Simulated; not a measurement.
**C2H6 (ethane): MP2/def2-SVPD**

Aim: the electronic atomisation energy of C2H6 (ethane) at MP2/def2-SVPD, from 3 runs. 

The calculation is run with an electronic-structure code.

38 further runs of the same task are left out: 6 that didn't finish, 32 set aside as unsound or not needed.

### Step 1. The structure to begin with

C2H6 has 8 atoms, charge 0, and is taken as a singlet. As SMILES, `CC`. Geometry: relaxed at PBE0-D4/def2-TZVP.

Bond lengths: C1–C2 1.519 Å, C1–H3 1.093 Å, C1–H4 1.093 Å, C1–H5 1.093 Å, C2–H6 1.093 Å, C2–H7 1.093 Å, C2–H8 1.093 Å. Some angles: C1–C2–H6 111.4°, C1–C2–H7 111.4°, C1–C2–H8 111.4°, C2–C1–H3 111.4°, C2–C1–H4 111.4°, C2–C1–H5 111.4°, H6–C2–H7 107.5°, H6–C2–H8 107.5°, H7–C2–H8 107.5°, H3–C1–H4 107.5°.

### Step 2. The energy at MP2/def2-SVPD

The input, molecule.yaml:

```yaml
crystal:
  periodic: [false, false, false]
  atoms:
    - {symbol: C, position_ang: [-0.326800, 0.132200, -0.672500]}
    - {symbol: C, position_ang: [0.326800, -0.132200, 0.672500]}
    - {symbol: H, position_ang: [0.070500, -0.529600, -1.445900]}
    - {symbol: H, position_ang: [-1.407100, -0.025700, -0.629000]}
    - {symbol: H, position_ang: [-0.158600, 1.160200, -1.002400]}
    - {symbol: H, position_ang: [-0.070400, 0.529600, 1.445900]}
    - {symbol: H, position_ang: [1.407100, 0.025600, 0.628900]}
    - {symbol: H, position_ang: [0.158500, -1.160100, 1.002500]}
basis:
  gaussian:
    orbitals: def2-SVPD
correlation:
  method: mp2
  frozen_orbitals: {C: 1, H: 0}
accuracy: high
```

Run with:

```bash
$ dft run molecule.yaml --threads 1 --pin off --max-ram 3480MiB --events-out events.jsonl --progress --plain --runs-dir runs
```

Standard output:

```text
Warning: RAYON_NUM_THREADS=1 ignored (pool sized by the plan → 1); use --threads N
Functional definition: HF
  name "HF"
  exchange = exact_x
  correlation = 0
1786 factors; integrals over basis functions are off by at most 3.2e-9 eV
mean field evaluation 1: about -2153.0335 eV, gradient 2.3e1 eV
mean field evaluation 2: about -2153.0337 eV, gradient 2.3e1 eV
mean field evaluation 4: about -2154.4972 eV, gradient 2.2e0 eV
mean field evaluation 8: about -2154.5153 eV, gradient 9.0e-6 eV
mean field -2154.51532605 eV, -79.1769778493 hartree, gradient 1.7e-8 eV, S^2 0.000000; 0 other end points of the search recorded, 0 dependent functions left out
2 core orbitals not correlated: weight in the atoms' cores, before any rotation towards them, 1.000 or more for the frozen orbitals, at most 0.000 for the correlated occupied ones
reference -2154.51532605 eV, -79.1769778493 hartree; 7, 7 occupied and 79, 79 virtual orbitals, 1786 factors
second order -8.57098539 eV of doubles, -0.00000000 eV of singles
Total energy: -2163.08631144 eV, -79.4919557528 hartree
```

It took 3.3 s on 1 thread of Arm Neoverse N1, shared host; peak memory 0.18 GiB.

### Step 3. The C atom at the same level

The input, job.yaml:

```yaml
crystal:
  periodic: [false, false, false]
  atoms:
    - symbol: C
      position_ang: [0.000000, 0.000000, 0.000000]
basis:
  gaussian:
    orbitals: def2-SVPD
correlation:
  method: mp2
  frozen_orbitals: {C: 1}
accuracy: high
magnetization:
  spin_polarized: true
  initial_magnetization: 2
```

Run the same way, it converges to -37.69976 Eh (log not shown).

### Step 4. The H atom: the energy at UHF/def2-SVPD

The input, molecule.yaml:

```yaml
crystal:
  periodic: [false, false, false]
  atoms:
    - {symbol: H, position_ang: [0.000000, 0.000000, 0.000000]}
basis:
  gaussian:
    orbitals: def2-SVPD
hamiltonian:
  xc: hf
magnetization:
  spin_polarized: true
  initial_magnetization: 1
accuracy: high
```

Run the same way, it converges to -0.49928 Eh (log not shown).

### Step 5. What came out

Level: MP2/def2-SVPD, 2 core orbitals frozen.

| quantity | value |
| --- | --- |
| molecule: total energy | -79.49196 Eh |
| molecule: correlation energy (2 core orbitals frozen) | -315.0 mEh |
| C atom: total energy | -37.69976 Eh |
| C atom: correlation energy (1 core orbital frozen) | -53.5 mEh |
| C atom: ⟨S²⟩ of the reference determinant | 2.010 |
| H atom: total energy | -0.49928 Eh |
| H atom: ⟨S²⟩ | 0.750 |
| electronic atomisation energy | 29.844 eV |

**Reading.** Taking the molecule apart into free atoms costs 29.84 eV (2880 kJ/mol), before zero-point energy and without spin-orbit coupling.
